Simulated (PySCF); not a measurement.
# C₂₇H₂₃BO: NMR shifts, electronic excitations

Aim: compute the NMR shifts, electronic excitations of C₂₇H₂₃BO (`CB(C)c1ccc(/C(=C\C=C2/C(=O)C=Cc3ccccc32)c2ccccc2)cc1`).

Computed with PySCF 2.14.0 and routines of our own; the level stands in each step. Atoms count from 0.

## 1. The starting structure

52 atoms, charge 0, multiplicity 1; geometry from: GFN2-xTB.

## 2. NMR shifts: GIAO BP86/pcSseg-1

Job settings and geometry (Å):

```
{"job": {"kind": "nmr", "basis": "pcSseg-1", "pop": false, "xc": "BP86"}, "charge": 0, "multiplicity": 1}
C     -4.286083    -3.480936    -1.440799
B     -4.223642    -2.431315    -0.263341
C     -5.259047    -2.500290     0.926374
C     -3.131640    -1.311411    -0.283953
C     -3.179519    -0.215959     0.587688
C     -2.229342     0.783646     0.559551
C     -1.163478     0.723184    -0.335893
C     -0.158385     1.800993    -0.346051
C      1.157470     1.574210    -0.084440
C      1.700088     0.300631     0.216348
C      2.972383     0.029329     0.651723
C      3.921861     1.129461     0.928270
O      3.577190     2.301584     1.048184
C      5.324274     0.760971     1.069523
C      5.732263    -0.516228     1.090614
C      4.807293    -1.607888     0.980472
C      5.272016    -2.922931     1.066886
C      4.402935    -3.987532     0.985459
C      3.045184    -3.741734     0.824254
C      2.571324    -2.449682     0.733797
C      3.432112    -1.346868     0.793346
C     -0.665761     3.143948    -0.620080
C     -1.821532     3.303164    -1.391945
C     -2.308061     4.561812    -1.684898
C     -1.659309     5.688859    -1.206442
C     -0.523376     5.545007    -0.425720
C     -0.028442     4.288839    -0.133888
C     -1.095069    -0.356436    -1.214352
C     -2.061950    -1.340971    -1.187625
H     -4.364360    -2.987170    -2.408656
H     -3.371338    -4.072187    -1.478538
H     -5.115146    -4.179211    -1.360073
H     -4.764214    -2.502094     1.896713
H     -5.909059    -3.371058     0.888333
H     -5.902858    -1.620325     0.919829
H     -3.990867    -0.139064     1.296061
H     -2.296031     1.620457     1.241034
H      1.839589     2.410422    -0.079695
H      1.033491    -0.533237     0.045476
H      6.015114     1.582106     1.193207
H      6.778860    -0.761697     1.215726
H      6.330548    -3.094613     1.205346
H      4.768690    -5.001235     1.055089
H      2.351635    -4.568276     0.769480
H      1.506720    -2.308177     0.630801
H     -2.329102     2.429788    -1.776557
H     -3.199041     4.665521    -2.287247
H     -2.039512     6.673397    -1.436035
H     -0.022345     6.419414    -0.037267
H      0.842608     4.191940     0.495820
H     -0.292428    -0.402545    -1.938030
H     -1.983796    -2.160135    -1.886933
```

With the program's defaults for keys left out, this is: GIAO BP86/pcSseg-1 NMR shielding, non-relativistic, gas phase.

Started as:

```
> OMP_NUM_THREADS=2 python large_run.py task.json out
```

The driver reads the jobs from task.json and runs them one after another.

Log:

```text
start: PBE on a coarse grid of 43042 points
cycle   1  E = -1140.5502098866  dE =  4.393e+00  |g| = 1.284e+00  |ddm| = 7.990e+00
cycle   2  E = -1137.6223396126  dE =  2.928e+00  |g| = 3.101e+00  |ddm| = 5.739e+00
cycle   3  E = -1140.2466732838  dE = -2.624e+00  |g| = 1.577e+00  |ddm| = 5.444e+00
cycle   4  E = -1140.8950480164  dE = -6.484e-01  |g| = 5.117e-01  |ddm| = 1.670e+00
cycle   5  E = -1140.8214469687  dE =  7.360e-02  |g| = 6.385e-01  |ddm| = 1.095e+00
cycle   6  E = -1140.9425514362  dE = -1.211e-01  |g| = 2.299e-01  |ddm| = 1.012e+00
cycle   7  E = -1140.9555596206  dE = -1.301e-02  |g| = 8.705e-02  |ddm| = 3.725e-01
cycle   8  E = -1140.9569788823  dE = -1.419e-03  |g| = 5.362e-02  |ddm| = 1.530e-01
cycle   9  E = -1140.9577618046  dE = -7.829e-04  |g| = 8.466e-03  |ddm| = 6.024e-02
final grid: 397453 points
cycle  10  E = -1142.6572925991  dE = -6.556e-04  |g| = 4.763e-02  |ddm| = 3.416e-01
cycle  11  E = -1142.6538034129  dE =  3.489e-03  |g| = 1.262e-01  |ddm| = 2.088e-01
cycle  12  E = -1142.6575654086  dE = -3.762e-03  |g| = 3.539e-02  |ddm| = 1.853e-01
cycle  13  E = -1142.6578742430  dE = -3.088e-04  |g| = 7.768e-03  |ddm| = 4.920e-02
cycle  14  E = -1142.6578915045  dE = -1.726e-05  |g| = 2.403e-03  |ddm| = 1.242e-02
cycle  15  E = -1142.6578944865  dE = -2.982e-06  |g| = 1.399e-03  |ddm| = 4.307e-03
cycle  16  E = -1142.6578932894  dE =  1.197e-06  |g| = 4.285e-04  |ddm| = 2.008e-03
cycle  17  E = -1142.6578932381  dE =  5.135e-08  |g| = 1.237e-04  |ddm| = 5.437e-04
cycle  18  E = -1142.6578934826  dE = -2.446e-07  |g| = 5.619e-05  |ddm| = 2.427e-04
converged SCF energy = -1142.6578934826

GIAO shielding tensors (ppm)
atom      isotropic    diamagn.    paramagn.     s11        s22        s33       span
  0 C      168.928     253.225     -84.297    153.383    172.531    180.871     27.488
  1 B       16.693     191.092    -174.399    -53.165     -8.876    112.120    165.285
  2 C      168.982     252.820     -83.838    153.470    172.254    181.223     27.753
  3 C       37.423     258.417    -220.994    -45.044    -32.222    189.534    234.579
  4 C       42.910     260.984    -218.074    -63.161     24.336    167.554    230.715
  5 C       46.334     255.821    -209.487    -60.282     36.194    163.090    223.372
  6 C       31.101     269.177    -238.076    -62.821     -1.974    158.098    220.919
  7 C       15.256     263.187    -247.931    -75.196     -3.550    124.515    199.711
  8 C       47.743     258.423    -210.680    -30.484     12.492    161.220    191.704
  9 C       36.667     272.485    -235.818    -51.137      8.076    153.061    204.198
 10 C       51.204     263.493    -212.290    -31.447     31.464    153.594    185.041
 11 C       -6.752     240.509    -247.261    -77.954    -37.923     95.620    173.574
 12 O     -316.286     411.133    -727.419   -990.571   -302.158    343.872   1334.443
 13 C       48.719     259.674    -210.954    -37.223     51.563    131.818    169.041
 14 C       37.677     249.056    -211.379    -70.919     46.525    137.426    208.345
 15 C       49.746     251.887    -202.142    -29.179      0.659    177.756    206.935
 16 C       49.220     245.890    -196.670    -46.679     39.949    154.390    201.068
 17 C       52.212     256.548    -204.336    -52.564     39.814    169.387    221.951
 18 C       50.510     250.967    -200.457    -57.104     39.990    168.645    225.749
 19 C       56.129     262.117    -205.988    -43.034     39.064    172.356    215.389
 20 C       43.613     256.212    -212.599    -37.298      2.885    165.251    202.549
 21 C       35.132     255.940    -220.809    -48.687     -7.875    161.957    210.644
 22 C       46.520     252.884    -206.363    -52.094     26.503    165.153    217.247
 23 C       50.753     252.969    -202.216    -56.151     37.975    170.436    226.587
 24 C       48.604     254.156    -205.553    -57.882     33.002    170.691    228.572
 25 C       49.928     253.279    -203.352    -57.377     36.481    170.680    228.057
 26 C       50.989     251.121    -200.133    -50.148     34.517    168.597    218.745
 27 C       49.006     259.566    -210.560    -51.957     40.109    158.865    210.821
 28 C       44.041     262.323    -218.282    -60.412     25.553    166.982    227.394
 29 H       30.273      31.190      -0.917     25.865     30.370     34.584      8.719
 30 H       30.092      33.767      -3.675     25.064     30.351     34.860      9.796
 31 H       30.298      26.517       3.781     26.318     29.410     35.168      8.850
 32 H       30.266      33.824      -3.558     25.890     30.446     34.462      8.572
 33 H       30.309      26.541       3.768     26.279     29.492     35.154      8.876
 34 H       30.213      29.178       1.035     25.261     30.320     35.058      9.798
 35 H       23.514      38.024     -14.509     19.319     21.566     29.658     10.339
 36 H       24.262      38.477     -14.215     20.498     21.662     30.626     10.128
 37 H       21.867      39.893     -18.026     13.191     22.883     29.527     16.335
 38 H       23.435      44.151     -20.716     15.889     21.050     33.367     17.478
 39 H       25.222      28.195      -2.973     22.787     24.413     28.466      5.679
 40 H       24.259      29.149      -4.890     21.426     23.107     28.245      6.819
 41 H       24.355      28.964      -4.610     20.906     24.347     27.810      6.904
 42 H       24.377      26.766      -2.389     21.132     25.012     26.987      5.855
 43 H       24.393      34.283      -9.890     20.562     24.215     28.401      7.839
 44 H       24.102      42.536     -18.435     17.699     24.820     29.786     12.087
 45 H       24.680      36.285     -11.605     19.513     21.456     33.072     13.560
 46 H       24.324      29.087      -4.763     20.803     24.008     28.162      7.358
 47 H       24.159      25.461      -1.302     21.134     24.774     26.568      5.434
 48 H       23.994      27.813      -3.819     20.656     24.231     27.094      6.438
 49 H       23.200      36.215     -13.014     18.736     22.353     28.512      9.777
 50 H       23.979      40.045     -16.066     20.697     22.498     28.743      8.046
 51 H       23.393      40.288     -16.895     19.584     21.253     29.342      9.758
```

Wall time 88 s (2 threads of Arm Neoverse N1, shared host); peak memory 1.2 GiB.

Shifts follow as δ = σ(reference) − σ, with reference shieldings (ppm) from runs at the same level and on the same kind of geometry: ¹H TMS 31.71, ¹³C TMS 182.3, ¹⁷O H2O 334.2, ¹¹B BF3·OEt2 94.7. The references are single molecules in the gas phase, so shifts against H2O, NH3, PH3, H3PO4 or CFCl3 are not on the usual liquid scales and can be off by tens of ppm. Atoms listed in one row are averaged.

```
                       atoms                                environment  σ (ppm)  δ (ppm)
                         C11                     ketone carbonyl carbon     -6.8    189.1
                          C7            fully substituted alkene carbon     15.3    167.1
                          C6                substituted aromatic carbon     31.1    151.2
                         C21                substituted aromatic carbon     35.1    147.2
                          C9                 β carbon of a C=C–C=O unit     36.7    145.6
                          C3                substituted aromatic carbon     37.4    144.9
                         C14                 β carbon of a C=C–C=O unit     37.7    144.6
                     C4, C28                                aromatic CH     43.5    138.8
                         C20                substituted aromatic carbon     43.6    138.7
                     C5, C27                                aromatic CH     47.7    134.6
                          C8                                  alkene CH     47.7    134.6
                         C24                                aromatic CH     48.6    133.7
                         C13                 α carbon of a C=C–C=O unit     48.7    133.6
                    C22, C26                                aromatic CH     48.8    133.6
                         C16                                aromatic CH     49.2    133.1
                         C15                substituted aromatic carbon     49.7    132.6
                    C23, C25                                aromatic CH     50.3    132.0
                         C18                                aromatic CH     50.5    131.8
                         C10                 α carbon of a C=C–C=O unit     51.2    131.1
                         C17                                aromatic CH     52.2    130.1
                         C19                                aromatic CH     56.1    126.2
                      C0, C2                  methyl carbon bonded to B    169.0     13.4
                         H37                   hydrogen on an alkene CH    21.87     9.84
                         H38   hydrogen on a β carbon of a C=C–C=O unit    23.43     8.27
                    H35, H51                 hydrogen on an aromatic CH    23.45     8.25
                    H45, H49                 hydrogen on an aromatic CH    23.94     7.77
                         H44                 hydrogen on an aromatic CH    24.10     7.61
                    H36, H50                 hydrogen on an aromatic CH    24.12     7.59
                         H47                 hydrogen on an aromatic CH    24.16     7.55
                    H46, H48                 hydrogen on an aromatic CH    24.16     7.55
                         H40   hydrogen on a β carbon of a C=C–C=O unit    24.26     7.45
                         H41                 hydrogen on an aromatic CH    24.35     7.35
                         H42                 hydrogen on an aromatic CH    24.38     7.33
                         H43                 hydrogen on an aromatic CH    24.39     7.31
                         H39  hydrogen on an α carbon of a C=C–C=O unit    25.22     6.48
H29, H30, H31, H32, H33, H34    hydrogen on a methyl carbon bonded to B    30.24     1.47
                          B1                        boron bonded to 3 C     16.7     78.0
                         O12                              ketone oxygen   -316.3    650.5
```

Ring of atoms C3, C4, C5, C6, C27, C28: NICS(0) -5.9, NICS(1) -9.3, NICS(1)zz -25.3 ppm (means of both faces).

Ring of atoms C10, C11, C13, C14, C15, C20: NICS(0) 4.2, NICS(1) -1.5, NICS(1)zz 1.2 ppm (means of both faces).

Ring of atoms C15, C16, C17, C18, C19, C20: NICS(0) -6.1, NICS(1) -9.3, NICS(1)zz -21.8 ppm (means of both faces).

## 3. NMR shifts: GIAO X3LYP/MINI

The job, as its differences from that of step 2:

```diff
@@ -1,2 +1,2 @@
-{"job": {"kind": "nmr", "basis": "pcSseg-1", "pop": false, "xc": "BP86"}, "charge": 0, "multiplicity": 1}
+{"job": {"kind": "nmr", "basis": "MINI", "pop": false, "xc": "X3LYP"}, "charge": 0, "multiplicity": 1}
 C     -4.286083    -3.480936    -1.440799
```

With the program's defaults for keys left out, this is: GIAO X3LYP/MINI NMR shielding, non-relativistic, gas phase.

Log:

```text
start: PBE on a coarse grid of 43042 points
cycle   1  E = -1132.1053241074  dE =  5.287e+00  |g| = 6.725e-01  |ddm| = 1.267e+01
cycle   2  E = -1129.4657282135  dE =  2.640e+00  |g| = 2.261e+00  |ddm| = 4.628e+00
cycle   3  E = -1132.0170658921  dE = -2.551e+00  |g| = 7.006e-01  |ddm| = 4.504e+00
cycle   4  E = -1132.2578342569  dE = -2.408e-01  |g| = 1.665e-01  |ddm| = 1.667e+00
cycle   5  E = -1132.2300220813  dE =  2.781e-02  |g| = 2.974e-01  |ddm| = 8.171e-01
cycle   6  E = -1132.2654903470  dE = -3.547e-02  |g| = 6.596e-02  |ddm| = 6.197e-01
cycle   7  E = -1132.2670993350  dE = -1.609e-03  |g| = 2.075e-02  |ddm| = 1.440e-01
cycle   8  E = -1132.2672323518  dE = -1.330e-04  |g| = 7.932e-03  |ddm| = 4.437e-02
final grid: 397453 points
cycle   9  E = -1133.0733076746  dE = -2.415e-03  |g| = 5.927e-02  |ddm| = 2.753e-01
cycle  10  E = -1133.0691225387  dE =  4.185e-03  |g| = 1.304e-01  |ddm| = 2.798e-01
cycle  11  E = -1133.0744943141  dE = -5.372e-03  |g| = 5.917e-03  |ddm| = 1.927e-01
cycle  12  E = -1133.0745041538  dE = -9.840e-06  |g| = 3.202e-03  |ddm| = 1.530e-02
cycle  13  E = -1133.0745084953  dE = -4.342e-06  |g| = 8.547e-04  |ddm| = 6.327e-03
cycle  14  E = -1133.0745079082  dE =  5.871e-07  |g| = 3.671e-04  |ddm| = 2.385e-03
cycle  15  E = -1133.0745078071  dE =  1.011e-07  |g| = 1.350e-04  |ddm| = 8.600e-04
cycle  16  E = -1133.0745074214  dE =  3.857e-07  |g| = 4.233e-05  |ddm| = 3.274e-04
converged SCF energy = -1133.0745074214

GIAO shielding tensors (ppm)
atom      isotropic    diamagn.    paramagn.     s11        s22        s33       span
  0 C      202.440     241.044     -38.604    189.152    206.081    212.087     22.936
  1 B       89.092     178.580     -89.488     41.214     74.437    151.624    110.411
  2 C      202.497     241.230     -38.733    189.251    206.153    212.088     22.836
  3 C      105.893     228.933    -123.040     41.764     45.638    230.278    188.514
  4 C      102.868     239.429    -136.561     29.068     69.665    209.870    180.801
  5 C      107.350     238.431    -131.081     34.450     78.121    209.479    175.029
  6 C      103.774     229.256    -125.482     27.427     75.499    208.397    180.970
  7 C       96.392     229.540    -133.148     22.723     89.915    176.538    153.815
  8 C      110.200     234.730    -124.530     51.300     74.929    204.372    153.073
  9 C      105.712     235.920    -130.208     46.639     75.902    194.595    147.956
 10 C      121.535     230.247    -108.712     48.278    108.185    208.142    159.864
 11 C       97.047     234.324    -137.278      8.103    114.446    168.592    160.489
 12 O     -537.389     383.455    -920.844  -1672.561   -411.778    472.174   2144.735
 13 C      111.889     242.021    -130.132     43.615    102.030    190.023    146.408
 14 C      106.189     242.668    -136.479     28.256    102.447    187.864    159.609
 15 C      117.302     233.163    -115.861     52.582     75.535    223.788    171.205
 16 C      110.236     245.270    -135.033     45.542     82.500    202.667    157.124
 17 C      111.913     245.229    -133.316     41.198     80.252    214.291    173.093
 18 C      111.073     239.500    -128.427     38.102     81.853    213.264    175.163
 19 C      114.177     234.293    -120.116     46.164     82.473    213.895    167.732
 20 C      111.112     224.183    -113.071     46.307     74.447    212.581    166.275
 21 C      106.731     230.150    -123.420     40.843     69.016    210.333    169.490
 22 C      108.423     239.017    -130.594     40.668     73.783    210.819    170.151
 23 C      111.261     243.162    -131.901     38.522     80.459    214.802    176.280
 24 C      110.041     245.485    -135.444     37.938     75.918    216.267    178.329
 25 C      110.842     243.275    -132.433     38.890     78.831    214.806    175.915
 26 C      111.015     239.305    -128.290     40.875     80.301    211.868    170.993
 27 C      108.177     236.108    -127.930     37.292     79.406    207.834    170.543
 28 C      103.497     237.867    -134.370     30.577     70.043    209.871    179.294
 29 H       28.999      25.871       3.128     23.580     28.527     34.889     11.310
 30 H       28.903      20.948       7.954     22.830     28.825     35.052     12.223
 31 H       28.691      37.685      -8.994     22.810     27.559     35.703     12.893
 32 H       28.993      20.885       8.108     23.536     28.747     34.698     11.162
 33 H       28.725      36.885      -8.160     22.800     27.655     35.722     12.922
 34 H       29.066      28.670       0.396     23.116     28.652     35.429     12.314
 35 H       22.022      29.764      -7.742     15.752     21.614     28.700     12.947
 36 H       22.873      24.967      -2.093     17.321     22.074     29.225     11.904
 37 H       21.870      26.294      -4.424     11.903     23.995     29.712     17.808
 38 H       22.589      14.396       8.193     11.587     21.191     34.988     23.401
 39 H       22.656      32.225      -9.569     17.665     23.891     26.413      8.748
 40 H       22.401      38.833     -16.433     17.319     23.930     25.954      8.635
 41 H       22.593      40.005     -17.412     17.047     24.545     26.186      9.139
 42 H       22.504      34.143     -11.640     17.582     23.984     25.946      8.364
 43 H       22.519      25.021      -2.502     16.845     24.624     26.088      9.243
 44 H       22.538      14.356       8.182     13.689     24.471     29.453     15.764
 45 H       23.605      22.528       1.077     16.159     21.798     32.859     16.700
 46 H       22.652      30.742      -8.090     17.345     23.877     26.734      9.389
 47 H       22.433      35.411     -12.978     17.776     23.694     25.828      8.052
 48 H       22.219      32.045      -9.826     17.076     23.698     25.884      8.808
 49 H       21.656      24.597      -2.941     14.838     22.748     27.382     12.543
 50 H       22.215      21.625       0.590     18.403     21.458     26.784      8.381
 51 H       21.818      25.623      -3.804     16.131     21.031     28.293     12.163
```

Wall time 35 s (2 threads of Arm Neoverse N1, shared host); peak memory 1 GiB.

[end of part 1 of 2]
